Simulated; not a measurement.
# SbRh: from a guess to a relaxed structure

Aim: relax a trial structure of SbRh and see where it ends.

Method: DFT PBE, scalar-relativistic, plane waves, PAW.

## Step 1: The starting structure

Symmetry: P4/mmm, No. 123, tetragonal system. The conventional cell has a = 3.107 Å, b = 3.107 Å, c = 4.393 Å, α = 90.00°, β = 90.00°, γ = 90.00°. Around Sb (site symmetry 4/mmm) lie 4 Sb at 3.11 Å and 8 Rh at 3.11 Å. Rh (site symmetry 4/mmm) is surrounded by 4 Rh at 3.11 Å and 8 Sb at 3.11 Å.

Structure file:

```
CELL_PARAMETERS angstrom
3.10657 0.00000 0.00000
0.00000 3.10657 0.00000
0.00000 0.00000 4.39336
ATOMIC_POSITIONS crystal
Sb 0.50000 0.50000 0.50000
Rh 0.00000 0.00000 0.00000
```

A structure generator made this guess: ordered superstructure of fcc (P4/mmm, No. 123). Its size is a rough estimate.

## Step 2: Probe: one point on a coarse mesh

File input.yaml:

```yaml
crystal:
  lattice:
    - [3.10657126, 0.0, 0.0]
    - [0.0, 3.10657126, 0.0]
    - [0.0, 0.0, 4.39335521]
  atoms:
    - { symbol: Sb, position: [0.5, 0.5, 0.5] }
    - { symbol: Rh, position: [0.0, 0.0, 0.0] }
basis:
  ecutwfc: 420
kpoints:
  mp_grid: { grid: [6, 6, 4] }
hamiltonian:
  xc: pbe
scf:
  occupations: { method: gaussian, width: 0.1 }
  lower_state_search: "off"
output:
  forces: true
  stress: true
  eigenvalues: true
```

Started as:

```
$ dft run input.yaml --threads 1 --pin off --max-ram 2048MiB --backend cpu --events-out ev --progress --plain --runs-dir out
```

What it wrote, shortened:

```text
[...]
SCF converged after 6 iterations
Free energy (F): -12886.886239 eV
[...]
E sigma→0 (E₀):  -12886.875462 eV
Entropy (-TS):   -0.021555 eV (-10.778 meV/atom)
Fermi energy:    14.111447 eV
[...]
--- Forces (eV/Å), atoms counted from 1 ---
  atom   1  Sb     0.00000000     0.00000000     0.00000000
  atom   2  Rh    -0.00000000     0.00000000     0.00000000
[...]
--- Stress (GPa, compression-positive) ---
       -6.824659       0.000000       0.000000
        0.000000      -6.824659       0.000000
        0.000000       0.000000     -22.813570
  P = ⅓ Tr σ = -12.1543 GPa (-121.543 kbar)
--- Band table (eV; the first three rows and the last of 30) ---
  k-point 0: bands = ["-63.4273", "-31.3646", "-31.2948", "-31.2948", "-15.2064", "-15.0527", "-15.0246", "-14.9927", "-14.9927", "2.1148", "11.2438", "11.5354", "11.5622", "13.3109", "13.3109", "13.9765", "16.0653", "17.6016", "17.6016", "22.5131"]
[...]
```

Wall time 1.2 s (1 thread of Intel Xeon Platinum 8488C (Sapphire Rapids), shared host); peak memory 0.37 GiB.

Read-out: pressure -12.2 GPa, largest force 0.00 eV/Å, gap on this mesh none (metal). A cheap, loose relaxation comes first.

## Step 3: Rough relaxation on the coarse mesh

Edit input.yaml of step 2 so:

```diff
@@ -21 +21,6 @@
   eigenvalues: true
+relax:
+  adjacent_minimum: "off"
+  f_tol: 0.04
+  max_steps: 70
+  cell: { stress_tol: 0.4 }
```

Started as:

```
$ dft run input.yaml --threads 1 --pin off --max-ram 2048MiB --backend cpu --events-out ev --progress --plain --runs-dir out
```

What it wrote:

```text
Warning: RAYON_NUM_THREADS=1 ignored (pool sized by the plan → 1); use --threads N
Engine: dft, x86_64-unknown-linux-gnu
Pseudopotentials: kind: paw
Pseudopotential: Sb, paw, valence charge 15, recommended cutoff 420 eV (normal), Sb.paw
Pseudopotential: Rh, paw, valence charge 17, recommended cutoff 420 eV (normal), Rh.paw
Functional definition: PBE
  parameter kappa = 0.804
  parameter beta = 0.06672455060314922
  exchange = pbe_x(kappa = kappa, mu = beta*pi^2/3)
  correlation = pbe_c(beta = beta)
Crystal: 2 atoms, lattice volume = 42.399 Å³
Basis set: ecut = 420 eV, 823 PW (Γ), exchange–correlation on 48×48×60 points (8 copies of the dense FFT grid, shifted against one another)
Bands: 20, of which v1, the nominal top of the filled ones, is band 16 counted from 1 (15 counted from 0)
Symmetry: 16 space group operations
Space group: P4/mmm (ITA 123), of the structure as read, at distance tolerance 3.5e-5 Å
k-points: 30 of 144
Non-local potential: Sb, projectors of the file, l = 0: 2, l = 1: 2, l = 2: 2, l = 3: 2
Non-local potential: Rh, projectors of the file, l = 0: 3, l = 1: 2, l = 2: 2, l = 3: 1
PAW form: soft (Blöchl's): semilocal exchange-correlation on the pseudo side does not see the compensation charge
PAW one-centre angular grid: Sb, 590 points (default); XC on 64 Gauss nodes
PAW one-centre angular grid: Rh, 590 points (default); XC on 64 Gauss nodes
Initial density: superposition of atomic densities (neutral atoms: chi_scale 0, normalization atom), corrected by the library's trained network
Initial wavefunctions: pseudopotential atomic-orbital guess
Functional: x = pbe(κ = 0.804, μ = 0.2195149727645171), c = pbe(β = 0.06672455060314922)
SCF iter   1: F=—  HF=-12886.887163 eV  |F-HF|=—  |Δ(HF+E_count)|=         —  Δρ=4.61e-3  dr2=5.24e-3  ethr=1.77e-3  ⟨swp⟩=5.2  Hψ=2633  notcnv=0
preconditioner: auto → Kerker (q_TF=auto, 2.603 Å⁻¹)  [metal: Δε(μ)=0.031 eV  Ē_g=6.992 eV  σ=0.100 eV  W_gap=0.17  n_scr=14 (ndim 8)  ℏωp=21.3 eV  f_vac=0.000  D(μ)=4.14/eV (n_scr^D=48)]
SCF iter   2: F=—  HF=-12886.886400 eV  |F-HF|=—  |Δ(HF+E_count)|=   7.63e-4  Δρ=2.48e-3  dr2=1.81e-3  ethr=1.64e-5  ⟨swp⟩=2.0  Hψ=966  notcnv=0
SCF iter   3: F=—  HF=-12886.886245 eV  |F-HF|=—  |Δ(HF+E_count)|=   1.56e-4  Δρ=3.51e-4  dr2=4.96e-5  ethr=5.66e-6  ⟨swp⟩=1.6  Hψ=663  notcnv=0
SCF iter   4: F=—  HF=-12886.886240 eV  |F-HF|=—  |Δ(HF+E_count)|=   4.68e-6  Δρ=9.30e-5  dr2=6.42e-6  ethr=1.55e-7  ⟨swp⟩=2.3  Hψ=883  notcnv=0
SCF iter   5: F=—  HF=-12886.886239 eV  |F-HF|=—  |Δ(HF+E_count)|=   5.60e-7  Δρ=2.72e-5  dr2=4.00e-7  ethr=2.01e-8  ⟨swp⟩=1.1  Hψ=599  notcnv=0
SCF iter   6: F=-12886.886239 eV  HF=-12886.886239 eV  |F-HF|=1.00e-8  |Δ(HF+E_count)|=   3.18e-8  Δρ=6.48e-6  dr2=1.90e-8  ethr=3.13e-10  ⟨swp⟩=6.0  Hψ=2403  notcnv=0
SCF 1 converged in 6 iterations: F = -12886.886239 eV  dr2 = 1.90e-8
relax step   1: F+E_penalty+E_count = -12886.88623938 eV  Δ(F+E_penalty+E_count) = +0.000e0 eV  max|allowed force component| = 4.930e-31 eV/Å  Δτ_max = 0.0000 Å  P = -12.154 GPa  Ω = 42.399 Å³  (6 SCF iters, dr2 threshold 1.00e-7 eV, accepted)
Crystal: 2 atoms, lattice volume = 39.335 Å³
Basis set: ecut = 420 eV, 757 PW (Γ), exchange–correlation on 48×48×60 points (8 copies of the dense FFT grid, shifted against one another)
Initial density: handed on by an earlier stage of this run
Initial wavefunctions: those handed on with the density
iter 1 solved again at ethr=6.20e-5 eV; its pass at ethr=3.10e-3 eV (dr2=1.98e-2 eV) is discarded
SCF iter   1: F=—  HF=-12887.188331 eV  |F-HF|=—  |Δ(HF+E_count)|=         —  Δρ=7.87e-3  dr2=1.98e-2  ethr=6.20e-5  ⟨swp⟩=2.2  Hψ=3440  notcnv=0
preconditioner: auto → none  [insulator: Δε(μ)=0.105 eV  Ē_g=7.464 eV  σ=0.100 eV  W_gap=0.54  n_scr=14 (ndim 8)  ℏωp=22.2 eV  f_vac=0.000  D(μ)=3.46/eV (n_scr^D=36)  ε∞_Penn≈9.8]
SCF iter   2: F=—  HF=-12887.185407 eV  |F-HF|=—  |Δ(HF+E_count)|=   2.92e-3  Δρ=3.17e-3  dr2=1.62e-3  ethr=6.18e-5  ⟨swp⟩=2.0  Hψ=685  notcnv=0
SCF iter   3: F=—  HF=-12887.185246 eV  |F-HF|=—  |Δ(HF+E_count)|=   1.61e-4  Δρ=7.80e-4  dr2=9.35e-5  ethr=5.06e-6  ⟨swp⟩=1.2  Hψ=607  notcnv=0
SCF iter   4: F=—  HF=-12887.185242 eV  |F-HF|=—  |Δ(HF+E_count)|=   3.40e-6  Δρ=9.38e-5  dr2=1.50e-6  ethr=2.92e-7  ⟨swp⟩=2.1  Hψ=817  notcnv=0
iter 5 did not close the SCF: its close was put off for the readings that it lacked (scf_convergence_deferred on its scf_iter line)
SCF iter   5: F=-12887.185242 eV  HF=-12887.185242 eV  |F-HF|=3.16e-8  |Δ(HF+E_count)|=   3.57e-8  Δρ=2.20e-5  dr2=4.31e-8  ethr=4.67e-9  ⟨swp⟩=2.0  Hψ=1052  notcnv=0
SCF iter   6: F=-12887.185242 eV  HF=-12887.185242 eV  |F-HF|=2.18e-10  |Δ(HF+E_count)|=   3.60e-8  Δρ=3.27e-6  dr2=1.51e-9  ethr=1.35e-10  ⟨swp⟩=2.4  Hψ=1997  notcnv=0
SCF 2 converged in 6 iterations: F = -12887.185242 eV  dr2 = 1.51e-9
relax step   2: F+E_penalty+E_count = -12887.18524237 eV  Δ(F+E_penalty+E_count) = -2.990e-1 eV  max|allowed force component| = 3.846e-30 eV/Å  Δτ_max = 0.0000 Å  P = -7.606 GPa  Ω = 39.335 Å³  energy of the carried Pulay correction = +1.033e-3 eV  (6 SCF iters, dr2 threshold 2.00e-7 eV, accepted)
Crystal: 2 atoms, lattice volume = 37.344 Å³
Basis set: ecut = 420 eV, 725 PW (Γ), exchange–correlation on 48×48×60 points (8 copies of the dense FFT grid, shifted against one another)
iter 1 solved again at ethr=4.06e-5 eV; its pass at ethr=3.10e-3 eV (dr2=1.30e-2 eV) is discarded
SCF iter   1: F=—  HF=-12887.377696 eV  |F-HF|=—  |Δ(HF+E_count)|=         —  Δρ=7.53e-3  dr2=1.27e-2  ethr=4.06e-5  ⟨swp⟩=2.0  Hψ=3472  notcnv=0
preconditioner: auto → Kerker (q_TF=auto, 2.659 Å⁻¹)  [metal: Δε(μ)=0.094 eV  Ē_g=18.598 eV  σ=0.100 eV  W_gap=0.42  n_scr=14 (ndim 8)  ℏωp=29.8 eV  f_vac=0.000  D(μ)=2.72/eV (n_scr^D=28)]
SCF iter   2: F=—  HF=-12887.376279 eV  |F-HF|=—  |Δ(HF+E_count)|=   1.42e-3  Δρ=4.04e-3  dr2=3.40e-3  ethr=3.97e-5  ⟨swp⟩=1.0  Hψ=600  notcnv=0
SCF iter   3: F=—  HF=-12887.375802 eV  |F-HF|=—  |Δ(HF+E_count)|=   4.78e-4  Δρ=4.99e-4  dr2=1.21e-4  ethr=1.06e-5  ⟨swp⟩=2.0  Hψ=665  notcnv=0
SCF iter   4: F=—  HF=-12887.375784 eV  |F-HF|=—  |Δ(HF+E_count)|=   1.83e-5  Δρ=1.46e-4  dr2=1.31e-5  ethr=3.77e-7  ⟨swp⟩=2.3  Hψ=757  notcnv=0
SCF iter   5: F=—  HF=-12887.375781 eV  |F-HF|=—  |Δ(HF+E_count)|=   2.40e-6  Δρ=2.75e-5  dr2=3.23e-7  ethr=4.09e-8  ⟨swp⟩=2.0  Hψ=767  notcnv=0
SCF iter   6: F=-12887.375781 eV  HF=-12887.375781 eV  |F-HF|=1.35e-8  |Δ(HF+E_count)|=   1.60e-8  Δρ=9.76e-6  dr2=3.00e-8  ethr=6.25e-10  ⟨swp⟩=5.2  Hψ=2604  notcnv=0
SCF 3 converged in 6 iterations: F = -12887.375781 eV  dr2 = 3.00e-8
relax step   3: F+E_penalty+E_count = -12887.37578116 eV  Δ(F+E_penalty+E_count) = -1.905e-1 eV  max|allowed force component| = 2.268e-29 eV/Å  Δτ_max = 0.0000 Å  P = -2.803 GPa  Ω = 37.344 Å³  energy of the carried Pulay correction = +1.735e-3 eV  (6 SCF iters, dr2 threshold 2.00e-7 eV, accepted)
[... from here on, the SCF cycles and remarks between the steps are left out ...]
relax step   4: F+E_penalty+E_count = -12887.50759344 eV  Δ(F+E_penalty+E_count) = -1.318e-1 eV  max|allowed force component| = 1.956e-28 eV/Å  Δτ_max = 0.0000 Å  P = +0.078 GPa  Ω = 36.397 Å³  energy of the carried Pulay correction = +2.060e-3 eV  (6 SCF iters, dr2 threshold 2.00e-7 eV, accepted)
relax step   5: F+E_penalty+E_count = -12887.59528210 eV  Δ(F+E_penalty+E_count) = -8.769e-2 eV  max|allowed force component| = 3.155e-30 eV/Å  Δτ_max = 0.0000 Å  P = +0.204 GPa  Ω = 36.244 Å³  energy of the carried Pulay correction = +2.077e-3 eV  (6 SCF iters, dr2 threshold 2.00e-7 eV, accepted)
relax step   6: F+E_penalty+E_count = -12887.61792564 eV  Δ(F+E_penalty+E_count) = -2.264e-2 eV  max|allowed force component| = 1.006e-29 eV/Å  Δτ_max = 0.0000 Å  P = +0.464 GPa  Ω = 36.115 Å³  energy of the carried Pulay correction = +2.102e-3 eV  (6 SCF iters, dr2 threshold 2.00e-7 eV, accepted)
relax step   7: F+E_penalty+E_count = -12887.60142534 eV  Δ(F+E_penalty+E_count) = +1.650e-2 eV  max|allowed force component| = 3.155e-30 eV/Å  Δτ_max = 0.0000 Å  P = +1.095 GPa  Ω = 35.995 Å³  energy of the carried Pulay correction = +2.105e-3 eV  (6 SCF iters, dr2 threshold 2.00e-7 eV, rejected (line search))
relax step   8: F+E_penalty+E_count = -12887.62431007 eV  Δ(F+E_penalty+E_count) = -6.384e-3 eV  max|allowed force component| = 3.353e-30 eV/Å  Δτ_max = 0.0000 Å  P = -0.574 GPa  Ω = 36.369 Å³  energy of the carried Pulay correction = +1.988e-3 eV  (6 SCF iters, accepted)
relax step   9: F+E_penalty+E_count = -12887.62467506 eV  Δ(F+E_penalty+E_count) = -3.650e-4 eV  max|allowed force component| = 6.903e-30 eV/Å  Δτ_max = 0.0000 Å  P = +0.304 GPa  Ω = 36.142 Å³  energy of the carried Pulay correction = +2.072e-3 eV  (6 SCF iters, dr2 threshold 2.00e-7 eV, accepted)
relax step  10: F+E_penalty+E_count = -12887.62480002 eV  Δ(F+E_penalty+E_count) = -1.250e-4 eV  max|allowed force component| = 1.045e-29 eV/Å  Δτ_max = 0.0000 Å  P = -0.004 GPa  Ω = 36.220 Å³  energy of the carried Pulay correction = +2.043e-3 eV  (6 SCF iters, dr2 threshold 2.00e-7 eV, accepted)
Basis set: ecut = 420 eV, 739 PW (Γ), exchange–correlation on 48×48×48 points (8 copies of the dense FFT grid, shifted against one another)
Initial wavefunctions: pseudopotential atomic-orbital guess (no wavefunctions were taken with the density)
iter 1 solved again at ethr=7.86e-8 eV; its pass at ethr=3.10e-3 eV (dr2=2.52e-5 eV) is discarded
SCF iter   1: F=—  HF=-12887.623603 eV  |F-HF|=—  |Δ(HF+E_count)|=         —  Δρ=9.37e-4  dr2=1.19e-5  ethr=7.86e-8  ⟨swp⟩=3.0  Hψ=4188  notcnv=0
preconditioner: auto → none  [metal: Δε(μ)=0.062 eV  Ē_g=18.810 eV  σ=0.100 eV  W_gap=0.34  n_scr=6 (ndim 8)  ℏωp=30.2 eV  f_vac=0.000  D(μ)=1.83/eV (n_scr^D=18)]
SCF iter   2: F=—  HF=-12887.624255 eV  |F-HF|=—  |Δ(HF+E_count)|=   6.51e-4  Δρ=4.60e-4  dr2=2.43e-6  ethr=3.72e-8  ⟨swp⟩=1.4  Hψ=684  notcnv=0
SCF iter   3: F=—  HF=-12887.624435 eV  |F-HF|=—  |Δ(HF+E_count)|=   1.80e-4  Δρ=6.17e-5  dr2=8.63e-8  ethr=7.60e-9  ⟨swp⟩=2.0  Hψ=689  notcnv=0
iter 4 did not close the SCF: its close was put off for the readings that it lacked (scf_convergence_deferred on its scf_iter line)
SCF iter   4: F=-12887.624438 eV  HF=-12887.624438 eV  |F-HF|=2.13e-8  |Δ(HF+E_count)|=   3.26e-6  Δρ=5.37e-6  dr2=1.05e-9  ethr=2.70e-10  ⟨swp⟩=2.1  Hψ=1021  notcnv=0
iter 5 did not close the SCF: its close was put off for the readings that it lacked (scf_convergence_deferred on its scf_iter line)
SCF iter   5: F=-12887.624438 eV  HF=-12887.624438 eV  |F-HF|=1.69e-10  |Δ(HF+E_count)|=   2.15e-8  Δρ=7.74e-7  dr2=4.97e-11  ethr=3.27e-12  ⟨swp⟩=2.6  Hψ=1035  notcnv=0
SCF iter   6: F=-12887.624438 eV  HF=-12887.624438 eV  |F-HF|=5.46e-12  |Δ(HF+E_count)|=  1.69e-10  Δρ=1.12e-7  dr2=2.52e-12  ethr=1.00e-12  ⟨swp⟩=2.7  Hψ=1858  notcnv=0
SCF 11 converged in 6 iterations: F = -12887.624438 eV  dr2 = 2.52e-12
relax step  11: F+E_penalty+E_count = -12887.62443843 eV  Δ(F+E_penalty+E_count) = +3.616e-4 eV  max|allowed force component| = 1.321e-29 eV/Å  Δτ_max = 0.0000 Å  P = +0.010 GPa  Ω = 36.220 Å³  stress off target by 4.73e-2 GPa  SCF on the basis re-selected at this cell (its energy is not comparable with the rows above)  (6 SCF iters)
basis re-selected at this cell: Δ(F+E_penalty+E_count) = +3.616e-4 eV, ΔP = +0.014 GPa vs the last step (what re-selecting the basis moved, of the pressure what is left beyond the Pulay correction that the steps carried, after the strain that the cell walked since its last selection, with what the two solves' SCF thresholds leave and, on support functions, any second-order correction that the steps lacked; it is no measure of the basis error at this ecutwfc). The dense FFT grid was sized anew with the basis: this SCF ran on 24×24×24 points, the steps before it on 24×24×30, so part of this shift can come from that change (see relax.cell in the input reference). This SCF's stress stands 4.73e-2 GPa from its target on what of the cell is left free (relax.cell.stress_tol is 4.00e-1 GPa) and its largest allowed force component is 1.32e-29 eV/Å (relax.f_tol is 4.00e-2 eV/Å): within both
SCF converged after 6 iterations
Free energy (F): -12887.624438 eV
Harris-Foulkes:  -12887.624438 eV  (|F-HF|=5.46e-12)
Internal energy: -12887.615294 eV  (E = F + TS)
E sigma→0 (E₀):  -12887.619866 eV
Entropy (-TS):   -0.009145 eV (-4.572 meV/atom)
Fermi energy:    17.484014 eV
--- Per-component energies (eV) ---
  E_band       = -217.769685
  E_kinetic    = 785.078524
  E_local      = -3030.659214  (includes V_loc(G=0)·N_el)
  E_nonlocal   = 721.828267
  E_hartree    = 1226.601088
  E_xc         = -361.183928
  E_vxc        = -376.002849  (∫ρ·V_xc dr)
  E_paw        = -8165.802416  (= ΣΔE_a)
  E_vpaw       = -771.217529  (= ΣTr[D̂ρ^β])
  E_aug_tail   = 0.000880  (compensation charges beyond the density's cutoff)
  E_ewald      = -4063.478495
  E_smearing   = -0.009145  (= −TS)
  E_closure    = -0.000000  (closes the sum)
  Σ components = -12887.624438   (vs F -12887.624438, Δ=0.00e0)
--- Forces (eV/Å), atoms counted from 1 ---
  atom   1  Sb     0.00000000     0.00000000     0.00000000
  atom   2  Rh    -0.00000000    -0.00000000     0.00000000
  max |Σ_I F_I| component: 2.41e-29 eV/Å
--- Stress (GPa, compression-positive) ---
        0.038863       0.000000       0.000000
        0.000000       0.038863       0.000000
        0.000000       0.000000      -0.047281
  P = ⅓ Tr σ = 0.0101 GPa (0.101 kbar)
--- Band table (eV; the first three rows and the last of 30) ---
  k-point 0: bands = ["-60.4766", "-28.4122", "-28.4039", "-28.4039", "-11.9020", "-11.8985", "-11.8099", "-11.8099", "-11.8053", "4.6260", "14.1099", "14.1210", "16.1346", "16.1346", "16.1557", "18.4237", "18.5461", "18.5461", "23.0954", "25.8494"]
  k-point 1: bands = ["-60.4755", "-28.4339", "-28.4024", "-28.4024", "-11.8963", "-11.8597", "-11.8198", "-11.8198", "-11.8037", "5.4550", "12.8306", "14.2804", "15.1418", "15.1418", "16.1669", "16.7131", "20.4877", "20.4877", "24.4419", "25.0144"]
  k-point 2: bands = ["-60.4745", "-28.4556", "-28.4009", "-28.4009", "-11.8941", "-11.8296", "-11.8296", "-11.8173", "-11.8021", "6.9271", "10.2454", "14.4532", "14.5558", "14.5558", "16.1781", "17.1409", "23.0252", "23.0252", "24.2245", "25.1419"]
  k-point 29: bands = ["-60.4700", "-28.4465", "-28.4409", "-28.4409", "-11.8544", "-11.8544", "-11.8515", "-11.7676", "-11.7599", "10.9865", "11.8389", "11.8389", "11.8505", "17.0168", "17.0477", "19.8456", "19.8665", "19.8665", "20.4741", "20.4741"]
--- Relaxed structure (10 steps of the walk, 9 accepted, 1 SCFs on fresh bases) ---
  F+E_penalty+E_count = -12887.62443843 eV   max|allowed force component| = 1.321e-29 eV/Å   (the final SCF, on the basis selected at the relaxed cell)
  cell:  # Å, volume = 36.2204 Å³
    - [3.303108994527356, 3.967807198963142e-34, 0.0]
    - [3.967807198963142e-34, 3.303108994527356, 0.0]
    - [0.0, 0.0, 3.319769957342657]
  atoms:
    - { symbol: Sb, position: [0.5, 0.5, 0.49999999999999994] }
    - { symbol: Rh, position: [2.9060323613227426e-36, 6.434446986835036e-86, 0.0] }
```

Wall time 17 s (1 thread of Intel Xeon Platinum 8488C (Sapphire Rapids), shared host); peak memory 0.39 GiB.

Relaxation path:

```
step  E - E(step 1) (eV/cell)  largest force component (eV/Å)  pressure (GPa)  volume (Å³)
   1                   0.0000                          0.0000          -12.15        42.40
   2                  -0.2990                          0.0000           -7.61        39.34
   3                  -0.4895                          0.0000           -2.80        37.34
   4                  -0.6214                          0.0000            0.08        36.40
   5                  -0.7090                          0.0000            0.20        36.24
   6                  -0.7317                          0.0000            0.46        36.11
   7                  -0.7152                          0.0000            1.09        36.00
   8                  -0.7381                          0.0000           -0.57        36.37
   9                  -0.7384                          0.0000            0.30        36.14
  10                  -0.7386                          0.0000            0.00        36.22
  11                  -0.7382                          0.0000            0.01        36.22
```

Step 1 is the start. Step 11 repeats the geometry before it on a plane-wave basis chosen anew for that cell, so its energy need not be comparable with the rows above. Step 7 was tried and not accepted.

|  | before | after | change |
| --- | --- | --- | --- |
| a (Å) | 3.107 | 3.303 | +6.3 % |
| b (Å) | 3.107 | 3.303 | +6.3 % |
| c (Å) | 4.393 | 3.320 | -24.4 % |
| volume (Å³/atom) | 21.20 | 18.11 | -14.6 % |
| shortest distance (Å) | 3.107 | 2.865 | -7.8 % |
| space group (0.01 Å) | P4/mmm | P4/mmm | same |

Forces and stress were held to the start's 16 operations: a distortion of lower symmetry was not tested.

(Continued in part 2 of 3.)
